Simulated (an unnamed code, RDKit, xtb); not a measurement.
**C3H10B2ClN: which of the isomers drawn lies lowest?**

A sample of isomers of C3H10B2ClN is drawn. Aim: find which of them has the lowest free energy at 298.15 K, then its properties. The sample is small against all isomers, and the most stable one of this formula need not be in it.

The funnel: GFN2-xTB relaxations, single points with a density functional, relaxations at PBE-D3(BJ)/def2-SVP, harmonic vibrations (at GFN2-xTB), and a last energy at a higher level. All values are calculated.

## Step 1: Candidates

Isomers were taken from a list of plausible structures; this is a sample, not all of them. That gives 4 candidates.

```
label               SMILES     spin
 c308           CCN(C)BBCl  singlet
 c366         CB(C)NB(C)Cl  singlet
 c464           BN(BCl)CCC  singlet
 c546  C=CC[NH2+][BH2-]BCl  singlet
```

Candidates are built by distance geometry, with a force field where one applies, in up to four conformers (letters a to d).

## Step 2: Cheap relaxation of all starts

All 16 starts are relaxed the same way. One of them, c308b (taken from a list of plausible isomers, embedded by distance geometry and UFF), in full:

File start.xyz:

```xyz
17
c308b
C     -1.526957     0.159148     0.229183
C     -0.795162    -1.130116    -0.114006
C      0.207714    -1.567514     2.057281
B      1.380784    -2.254042     0.068142
B      2.700360    -1.751416    -0.837836
Cl     3.077785     0.007481    -1.021054
N      0.429875    -1.228721     0.666112
H     -1.958485     0.202009     1.224339
H     -0.854100     1.049554     0.078598
H     -2.401506     0.315829    -0.501378
H     -0.594324    -1.145597    -1.180617
H     -1.463343    -2.015136     0.113764
H     -0.344851    -2.543149     2.128401
H     -0.311794    -0.777805     2.595656
H      1.191971    -1.691566     2.626706
H      1.105740    -3.377704     0.037431
H      3.366286    -2.579472    -1.449507
```

Command:

```console
$ xtb start.xyz --gfn 2 --opt
```

Standard output, shortened:

```text
* xtb version 6.7.1
[...]
          :  # basis functions                  44          :
[...]
          :  # electrons                        40          :
[...]
          :  Hamiltonian                  GFN2-xTB          :
[...]
          :  net charge                          0          :
          :  unpaired electrons                  0          :
[...]
   *** convergence criteria satisfied after 17 iterations ***
[...]
   *** GEOMETRY OPTIMIZATION CONVERGED AFTER 33 ITERATIONS ***
[...]
   *** convergence criteria satisfied after 3 iterations ***
[...]
         ::                     SUMMARY                     ::
         :::::::::::::::::::::::::::::::::::::::::::::::::::::
         :: total energy             -21.511077138015 Eh    ::
         :: gradient norm              0.000712866789 Eh/a0 ::
         :: HOMO-LUMO gap              3.322129947134 eV    ::
         ::.................................................::
         :: SCC energy               -21.741105115516 Eh    ::
         :: -> isotropic ES            0.043751055990 Eh    ::
         :: -> anisotropic ES          0.005664277615 Eh    ::
         :: -> anisotropic XC          0.006215100405 Eh    ::
         :: -> dispersion             -0.011235595275 Eh    ::
         :: repulsion energy           0.230027977501 Eh    ::
         :: add. restraining           0.000000000000 Eh    ::
         :: total charge              -0.000000000000 e     ::
         :::::::::::::::::::::::::::::::::::::::::::::::::::::
[...]
        20        2.0000           -0.3648134              -9.9271 (HOMO)
        21                         -0.2427274              -6.6049 (LUMO)
[...]
     #   Z          covCN         q      C6AA      α(0)
     1   6          3.751    -0.112    22.706     6.796
     2   6          3.751    -0.005    20.732     6.493
     3   6          3.700    -0.048    21.598     6.646
     4   5          2.748     0.147    19.127     7.320
     5   5          2.715     0.258    17.592     7.031
     6  17          0.826    -0.249   106.977    15.823
     7   7          2.657    -0.129    23.808     7.247
     8   1          0.925     0.041     2.430     2.438
     9   1          0.925     0.049     2.334     2.389
    10   1          0.925     0.041     2.432     2.439
    11   1          0.924     0.040     2.455     2.450
    12   1          0.924     0.038     2.481     2.463
    13   1          0.924     0.038     2.482     2.463
    14   1          0.924     0.042     2.419     2.432
[...]
     #   Z sym  total        # sym  WBO       # sym  WBO       # sym  WBO
 ---------------------------------------------------------------------------
     1   6      3.995 --     2      1.007     9      0.986     8      0.985
                            10      0.985
     2   6      3.984 --     1      1.007     7      1.001    12      0.971
                            11      0.970
     3   6      3.982 --     7      1.014    15      0.982    13      0.976
                            14      0.975
     4   5      3.489 --     7      1.443     5      1.008    16      0.942
     5   5      3.176 --     6      1.148     4      1.008    17      0.964
     6  17      1.195 --     5      1.148
     7   7      3.512 --     4      1.443     3      1.014     2      1.001
     8   1      0.998 --     1      0.985
     9   1      0.998 --     1      0.986
    10   1      0.998 --     1      0.985
[...]
molecular dipole:
                 x           y           z       tot (Debye)
 q only:       -0.943      -0.484       0.649
   full:       -0.972      -0.432       0.567       3.065
molecular quadrupole (traceless):
[...]
          | TOTAL ENERGY              -21.511077138015 Eh   |
          | GRADIENT NORM               0.000712866789 Eh/α |
          | HOMO-LUMO GAP               3.322129947134 eV   |
           -------------------------------------------------
[...]
```

## Step 3: The minima found

16 of the 16 relaxations converged; 3 ended on a minimum already found. 13 distinct structures remain:

```
label  start         SMILES after     spin  energy (kcal/mol)
c464c  drawn           BN(BCl)CCC  singlet                0.0
c464d  drawn           BN(BCl)CCC  singlet                0.1
c464a  drawn           BN(BCl)CCC  singlet                1.7
c366a  drawn         CB(C)NB(C)Cl  singlet                8.8
c366d  drawn         CB(C)NB(C)Cl  singlet                9.3
c308b  drawn           CCN(C)BBCl  singlet               33.8
c308d  drawn           CCN(C)BBCl  singlet               33.8
c308c  drawn           CCN(C)BBCl  singlet               34.0
c308a  drawn           CCN(C)BBCl  singlet               35.5
c546a  drawn  C=CC[NH2+][BH2-]BCl  singlet               74.5
c546b  drawn  C=CC[NH2+][BH2-]BCl  singlet               74.6
c546c  drawn  C=CC[NH2+][BH2-]BCl  singlet               75.6
c546d  drawn  C=CC[NH2+][BH2-]BCl  singlet               79.6
```

## Step 4: Screening with a density functional

A choice of the minima (the low ones first, few conformers of a pattern, up to a cap) and the lowest that fell apart get a single point at r2SCAN-D4/def2-SVP on the tight-binding geometry, and one at HF/STO-3G for comparison. The lowest singlets are also tried as triplets at the same geometry (label ending in t). Within 30 kcal/mol but not screened, among others: c464a. The first, c464c:

File input.yaml:

```yaml
basis:
  gaussian:
    orbitals: def2-SVP
crystal:
  periodic: [false, false, false]
  atoms:
    - {symbol: C, position_ang: [0.261099, -0.201444, -0.312645]}
    - {symbol: C, position_ang: [-0.193401, -0.294075, -1.770686]}
    - {symbol: C, position_ang: [-1.236022, -1.388382, -1.959359]}
    - {symbol: B, position_ang: [0.763795, 2.174054, 0.165614]}
    - {symbol: B, position_ang: [2.616952, 0.614776, -0.313103]}
    - {symbol: Cl, position_ang: [3.177398, -0.957110, -0.699043]}
    - {symbol: N, position_ang: [1.237271, 0.876607, -0.133181]}
    - {symbol: H, position_ang: [1.531029, 3.046338, 0.275074]}
    - {symbol: H, position_ang: [-0.384354, 2.347892, 0.304081]}
    - {symbol: H, position_ang: [3.408342, 1.466626, -0.191271]}
    - {symbol: H, position_ang: [0.708009, -1.152815, -0.012846]}
    - {symbol: H, position_ang: [-0.602740, -0.005824, 0.325970]}
    - {symbol: H, position_ang: [0.674511, -0.500015, -2.400971]}
    - {symbol: H, position_ang: [-0.606162, 0.671488, -2.073100]}
    - {symbol: H, position_ang: [-1.548786, -1.438933, -2.998982]}
    - {symbol: H, position_ang: [-0.828256, -2.355805, -1.675890]}
    - {symbol: H, position_ang: [-2.112688, -1.191887, -1.346109]}
hamiltonian:
  xc: {name: r2SCAN}
  dispersion: d4
scf:
  lower_state_search: "off"
```

Command:

```console
$ dft run input.yaml --threads 4 --pin off --max-ram 7830MiB --events-out events.jsonl --progress --plain --runs-dir runs
```

Standard output, shortened:

```text
Warning: RAYON_NUM_THREADS=4 ignored (pool sized by the plan → 4); use --threads N
Functional definition: r2SCAN
  name "r2SCAN"
[...]
1729 factors; their error is unknown
[...]
mean field -18628.97494782 eV, -684.6022021596 hartree, gradient 9.8e-6 eV, S^2 0.000000; 0 other end points of the search recorded, 0 dependent functions left out
reference -18628.97495981 eV, -684.6022026004 hartree; 31, 31 occupied and 121, 121 virtual orbitals, 1729 factors
Total energy: -18629.08386750 eV, -684.6062048839 hartree
Checks for a lower state left out: stability, starts, cluster_reference, orbital_swaps, neighbouring_geometries, increment
```

Run time: 2 s. Hardware: 4 threads of Arm Neoverse V1, shared host; peak memory 0.21 GiB.

Relative energies in kcal/mol, each column from its lowest structure that stays in one piece:

```
 label        SMILES     spin  GFN2-xTB  HF/STO-3G  r2SCAN-D4/def2-SVP
 c366a  CB(C)NB(C)Cl  singlet       8.8        0.0                 0.0
 c366d  CB(C)NB(C)Cl  singlet       9.3        1.3                 1.1
 c464c    BN(BCl)CCC  singlet       0.0       29.7                41.4
 c464d    BN(BCl)CCC  singlet       0.1       30.6                41.7
c366at  CB(C)NB(C)Cl  triplet         –          –               132.8
c464ct    BN(BCl)CCC  triplet         –          –               159.8
```

Measured from c366a, GFN2-xTB misplaces c464d by 50 kcal/mol against r2SCAN-D4/def2-SVP, so minima dropped on its energies alone could hide the lowest isomer.

## Step 5: Refinement at PBE-D3(BJ)/def2-SVP

3 candidates are relaxed at PBE-D3(BJ)/def2-SVP (chosen among the lowest in one piece, one conformer a pattern, with other spins of them). The first, c366a:

File input.yaml:

```yaml
crystal:
  periodic: [false, false, false]
  atoms:
    - {symbol: C, position_ang: [1.532258, 0.894015, 2.370084]}
    - {symbol: C, position_ang: [1.723828, 1.817828, -0.197638]}
    - {symbol: C, position_ang: [-0.575528, -1.555687, 2.525038]}
    - {symbol: B, position_ang: [1.103734, 0.804627, 0.850612]}
    - {symbol: B, position_ang: [-0.569669, -1.199006, 0.984923]}
    - {symbol: Cl, position_ang: [-1.568148, -2.143930, -0.090820]}
    - {symbol: "N", position_ang: [0.176871, -0.166834, 0.375706]}
    - {symbol: H, position_ang: [2.264165, 1.677610, 2.547961]}
    - {symbol: H, position_ang: [1.964174, -0.041278, 2.718893]}
    - {symbol: H, position_ang: [0.678762, 1.094335, 3.013816]}
    - {symbol: H, position_ang: [1.339885, 1.702792, -1.209319]}
    - {symbol: H, position_ang: [1.546502, 2.848583, 0.105377]}
    - {symbol: H, position_ang: [2.806244, 1.704935, -0.244978]}
    - {symbol: H, position_ang: [0.019537, -0.104643, -0.623726]}
    - {symbol: H, position_ang: [-0.878813, -0.703864, 3.129695]}
    - {symbol: H, position_ang: [-1.249375, -2.377788, 2.753187]}
    - {symbol: H, position_ang: [0.416332, -1.839994, 2.868952]}
basis:
  gaussian: {orbitals: def2-SVP}
hamiltonian: {xc: {name: PBE}, dispersion: d3bj}
relax: {f_tol: 0.006}
scf: {lower_state_search: "off"}
```

Command:

```console
$ dft run input.yaml --threads 4 --pin off --max-ram 7830MiB --events-out events.jsonl --progress --plain --runs-dir runs
```

Standard output, shortened:

```text
Warning: RAYON_NUM_THREADS=4 ignored (pool sized by the plan → 4); use --threads N
[...]
Functional definition: PBE
  name "PBE"
[...]
1729 factors; their error is unknown
[...]
mean field -18621.27073511 eV, -684.3190775647 hartree, gradient 2.6e-6 eV, S^2 0.000000; 0 other end points of the search recorded, 0 dependent functions left out
[...]
reference -18621.27077495 eV, -684.3190790286 hartree; 31, 31 occupied and 121, 121 virtual orbitals, 1729 factors
relax step   1: F+E_penalty+E_count = -18621.67206142 eV  Δ(F+E_penalty+E_count) = +0.000e0 eV  max|allowed force component| = 1.108e0 eV/Å  Δτ_max = 0.0000 Å  (19 SCF iters, accepted)
[...]
relax step   5: F+E_penalty+E_count = -18621.79852336 eV  Δ(F+E_penalty+E_count) = -1.540e-4 eV  max|allowed force component| = 7.181e-3 eV/Å  Δτ_max = 0.0098 Å  (21 SCF iters, accepted)
[...]
Atom 8 at     1.944372    -0.059263     2.737012 Å, force     0.000438     0.000109    -0.000371 eV/Å
Atom 9 at     0.644315     1.108068     3.014568 Å, force     0.000015    -0.000388    -0.000164 eV/Å
Atom 10 at     1.387385     1.702365    -1.251195 Å, force     0.000552    -0.000637    -0.000124 eV/Å
Atom 11 at     1.536489     2.866380     0.111958 Å, force    -0.000015    -0.000260     0.000222 eV/Å
Atom 12 at     2.844554     1.725726    -0.197533 Å, force     0.000361     0.000147    -0.000138 eV/Å
Atom 13 at    -0.011492    -0.112326    -0.650368 Å, force     0.000030    -0.000671    -0.001838 eV/Å
Atom 14 at    -0.841595    -0.685940     3.143687 Å, force     0.000199    -0.000384     0.000213 eV/Å
Atom 15 at    -1.246127    -2.397720     2.775357 Å, force     0.000292     0.000244     0.000188 eV/Å
Atom 16 at     0.461750    -1.847681     2.847563 Å, force     0.000219    -0.000523    -0.000037 eV/Å
Dipole moment:     0.190018     0.203564     0.075905 e Å
Checks for a lower state left out: stability, starts, cluster_reference, orbital_swaps, neighbouring_geometries, increment
```

Run time: 9.3 s. Hardware: 4 threads of Arm Neoverse V1, shared host; peak memory 0.2 GiB.

Energy change by step (eV): 0.0000, -0.1085, -0.1254, -0.1263, -0.1265, -0.1265.

After the run. Bond lengths: C1–B4 1.584 Å, C2–B4 1.582 Å, C3–B5 1.572 Å, B5–Cl6 1.798 Å, B4–N7 1.445 Å, B5–N7 1.430 Å, C1–H8 1.107 Å, C1–H9 1.110 Å, C1–H10 1.111 Å, C2–H11 1.109 Å, C2–H12 1.112 Å, C2–H13 1.112 Å, N7–H14 1.027 Å, C3–H15 1.110 Å, C3–H16 1.105 Å, C3–H17 1.110 Å. Some angles: C1–B4–C2 119.9°, C1–B4–N7 122.1°, C2–B4–N7 118.1°, C3–B5–Cl6 118.6°, C3–B5–N7 126.1°, Cl6–B5–N7 115.2°, B4–N7–B5 133.4°, B4–C1–H8 112.4°, B4–C1–H9 111.8°, B4–C1–H10 111.3°.

## Step 6: Ranking at PBE-D3(BJ)/def2-SVP

```
 label     spin  r2SCAN-D4/def2-SVP (kcal/mol)  PBE-D3(BJ)/def2-SVP, relaxed (kcal/mol)     time
 c366a  singlet                            0.0                                      0.0    9.3 s
 c464c  singlet                           41.4                                     38.2     11 s
c366at  triplet                          132.8                                    100.3  2.4 min
```

c366a: Bond lengths: C1–B4 1.584 Å, C2–B4 1.582 Å, C3–B5 1.572 Å, B5–Cl6 1.798 Å, B4–N7 1.445 Å, B5–N7 1.430 Å, C1–H8 1.107 Å, C1–H9 1.110 Å, C1–H10 1.111 Å, C2–H11 1.109 Å, C2–H12 1.112 Å, C2–H13 1.112 Å, N7–H14 1.027 Å, C3–H15 1.110 Å, C3–H16 1.105 Å, C3–H17 1.110 Å. Some angles: C1–B4–C2 119.9°, C1–B4–N7 122.1°, C2–B4–N7 118.1°, C3–B5–Cl6 118.6°, C3–B5–N7 126.1°, Cl6–B5–N7 115.2°, B4–N7–B5 133.4°, B4–C1–H8 112.4°, B4–C1–H9 111.8°, B4–C1–H10 111.3°.

c464c: Bond lengths: C1–C2 1.531 Å, C2–C3 1.528 Å, B5–Cl6 1.772 Å, C1–N7 1.477 Å, B4–N7 1.430 Å, B5–N7 1.434 Å, B4–H8 1.213 Å, B4–H9 1.217 Å, B5–H10 1.208 Å, C1–H11 1.109 Å, C1–H12 1.109 Å, C2–H13 1.111 Å, C2–H14 1.112 Å, C3–H15 1.108 Å, C3–H16 1.110 Å, C3–H17 1.110 Å. Some angles: C1–C2–C3 112.5°, C2–C1–N7 112.5°, Cl6–B5–N7 121.0°, C1–N7–B4 119.8°, C1–N7–B5 121.6°, B4–N7–B5 118.6°, C1–C2–H13 108.7°, C1–C2–H14 108.7°, C3–C2–H13 110.1°, C3–C2–H14 110.4°.

c366at: Bond lengths: C1–B4 1.680 Å, C2–B4 1.687 Å, C3–B5 1.569 Å, B5–Cl6 1.796 Å, B4–N7 1.472 Å, B5–N7 1.436 Å, C1–H8 1.105 Å, C1–H9 1.109 Å, C1–H10 1.112 Å, C2–H11 1.108 Å, C2–H12 1.112 Å, C2–H13 1.105 Å, N7–H14 1.029 Å, C3–H15 1.106 Å, C3–H16 1.108 Å, C3–H17 1.113 Å. Some angles: C1–B4–C2 101.8°, C1–B4–N7 117.6°, C2–B4–N7 116.1°, C3–B5–Cl6 118.7°, C3–B5–N7 125.6°, Cl6–B5–N7 115.7°, B4–N7–B5 130.2°, B4–C1–H8 108.2°, B4–C1–H9 104.4°, B4–C1–H10 113.4°.

## Step 7: Vibrations and thermal terms

The lowest few in one piece go on as finalists. In this search the thermal terms come from GFN2-xTB at its own nearest minimum. The first, c366a:

File start.xyz:

```xyz
17
c366a
C      1.523519     0.899806     2.368053
C      1.736016     1.818886    -0.204588
C     -0.562872    -1.565212     2.526222
B      1.108430     0.811478     0.842096
B     -0.587225    -1.207654     0.995441
Cl    -1.642935    -2.169407    -0.096902
N      0.162991    -0.168709     0.359861
H      2.273183     1.692903     2.556532
H      1.944372    -0.059263     2.737012
H      0.644315     1.108068     3.014568
H      1.387385     1.702365    -1.251195
H      1.536489     2.866380     0.111958
H      2.844554     1.725726    -0.197533
H     -0.011492    -0.112326    -0.650368
H     -0.841595    -0.685940     3.143687
H     -1.246127    -2.397720     2.775357
H      0.461750    -1.847681     2.847563
```

Command:

```console
$ xtb start.xyz --gfn 2 --ohess tight
```

Standard output, shortened:

```text
* xtb version 6.7.1
[...]
          :  # basis functions                  44          :
[...]
          :  # electrons                        40          :
[...]
          :  Hamiltonian                  GFN2-xTB          :
[...]
          :  net charge                          0          :
          :  unpaired electrons                  0          :
[...]
   *** convergence criteria satisfied after 14 iterations ***
[...]
   *** GEOMETRY OPTIMIZATION CONVERGED AFTER 7 ITERATIONS ***
[...]
   *** convergence criteria satisfied after 3 iterations ***
[...]
         ::                     SUMMARY                     ::
         :::::::::::::::::::::::::::::::::::::::::::::::::::::
         :: total energy             -21.550954723456 Eh    ::
         :: gradient norm              0.000116707966 Eh/a0 ::
         :: HOMO-LUMO gap              4.490286045186 eV    ::
         ::.................................................::
         :: SCC energy               -21.800618510897 Eh    ::
         :: -> isotropic ES            0.063232003235 Eh    ::
         :: -> anisotropic ES          0.006102166884 Eh    ::
         :: -> anisotropic XC          0.006352350133 Eh    ::
         :: -> dispersion             -0.010236569552 Eh    ::
         :: repulsion energy           0.249663787442 Eh    ::
         :: add. restraining           0.000000000000 Eh    ::
         :: total charge              -0.000000000000 e     ::
         :::::::::::::::::::::::::::::::::::::::::::::::::::::
[...]
        20        2.0000           -0.4002327             -10.8909 (HOMO)
        21                         -0.2352176              -6.4006 (LUMO)
[...]
molecular dipole:
                 x           y           z       tot (Debye)
 q only:        0.606       0.611       0.390
   full:        0.561       0.577       0.309       2.190
molecular quadrupole (traceless):
[...]
          | TOTAL ENERGY              -21.550954723483 Eh   |
          | TOTAL ENTHALPY            -21.403499485443 Eh   |
          | TOTAL FREE ENERGY         -21.450746744455 Eh   |
          | GRADIENT NORM               0.000116501717 Eh/α |
[...]
```

Hardware: 4 threads of Arm Neoverse V1, shared host.

## Step 8: Zero-point energy and free-energy terms

As xtb prints them, at 298.15 K, with its own treatment of low modes:

```
 label        SMILES     spin  lowest mode (cm⁻¹)  zero-point (kcal/mol)  G − E (kcal/mol)
 c366a  CB(C)NB(C)Cl  singlet                  34                   85.4              62.9
 c464c    BN(BCl)CCC  singlet                  53                   85.0              63.6
c366at  CB(C)NB(C)Cl  triplet                  29                   83.1              60.5
```

## Step 9: The final energy

Each finalist gets a single point at CCSD(T)/def2-SVP + MP2/def2-TZVPP - MP2/def2-SVP.

c366a, CCSD(T)/def2-SVP:

File input.yaml:

```yaml
crystal:
  periodic: [false, false, false]
  atoms:
    - symbol: C
      position_ang: [1.523519, 0.899806, 2.368053]
    - symbol: C
      position_ang: [1.736016, 1.818886, -0.204588]
    - symbol: C
      position_ang: [-0.562872, -1.565212, 2.526222]
    - symbol: B
      position_ang: [1.108430, 0.811478, 0.842096]
    - symbol: B
      position_ang: [-0.587225, -1.207654, 0.995441]
    - symbol: Cl
      position_ang: [-1.642935, -2.169407, -0.096902]
    - symbol: N
      position_ang: [0.162991, -0.168709, 0.359861]
    - symbol: H
      position_ang: [2.273183, 1.692903, 2.556532]
    - symbol: H
      position_ang: [1.944372, -0.059263, 2.737012]
    - symbol: H
      position_ang: [0.644315, 1.108068, 3.014568]
    - symbol: H
      position_ang: [1.387385, 1.702365, -1.251195]
    - symbol: H
      position_ang: [1.536489, 2.866380, 0.111958]
    - symbol: H
      position_ang: [2.844554, 1.725726, -0.197533]
    - symbol: H
      position_ang: [-0.011492, -0.112326, -0.650368]
    - symbol: H
      position_ang: [-0.841595, -0.685940, 3.143687]
    - symbol: H
      position_ang: [-1.246127, -2.397720, 2.775357]
    - symbol: H
      position_ang: [0.461750, -1.847681, 2.847563]
basis:
  gaussian: {orbitals: def2-SVP}
correlation: {method: ccsd_t, frozen_orbitals: {Cl: 5, "N": 1, B: 1, C: 1, H: 0}}
```

Command:

```console
$ dft run input.yaml --threads 4 --pin off --max-ram 7830MiB --events-out events.jsonl --progress --plain --runs-dir runs
```

Standard output, shortened:

```text
Warning: RAYON_NUM_THREADS=4 ignored (pool sized by the plan → 4); use --threads N
Functional definition: HF
  name "HF"
[...]
1552 factors; integrals over basis functions are off by at most 1.1e-3 eV
[...]
mean field -18574.58441247 eV, -682.6033868529 hartree, gradient 6.8e-6 eV, S^2 0.000000; 0 other end points of the search recorded, 0 dependent functions left out
11 core orbitals not correlated: weight in the atoms' cores, before any rotation towards them, 1.000 or more for the frozen orbitals, at most 0.000 for the correlated occupied ones
reference -18574.58441247 eV, -682.6033868529 hartree; 20, 20 occupied and 121, 121 virtual orbitals, 1552 factors
second order -24.45849642 eV of doubles, -0.00000000 eV of singles
cycle   1  -25.89981200 eV  change    -1.4e0 eV  update   1.0e-1
[...]
cycle   9  -26.62955064 eV  change    2.0e-6 eV  update   2.1e-5
perturbative correction -0.78586704 eV, -0.0288800809 hartree
Total energy: -18601.99983015 eV, -683.6108848698 hartree
```

Wall time 33 s (4 threads of Arm Neoverse V1, shared host); peak memory 1.4 GiB.

[end of part 1 of 2]
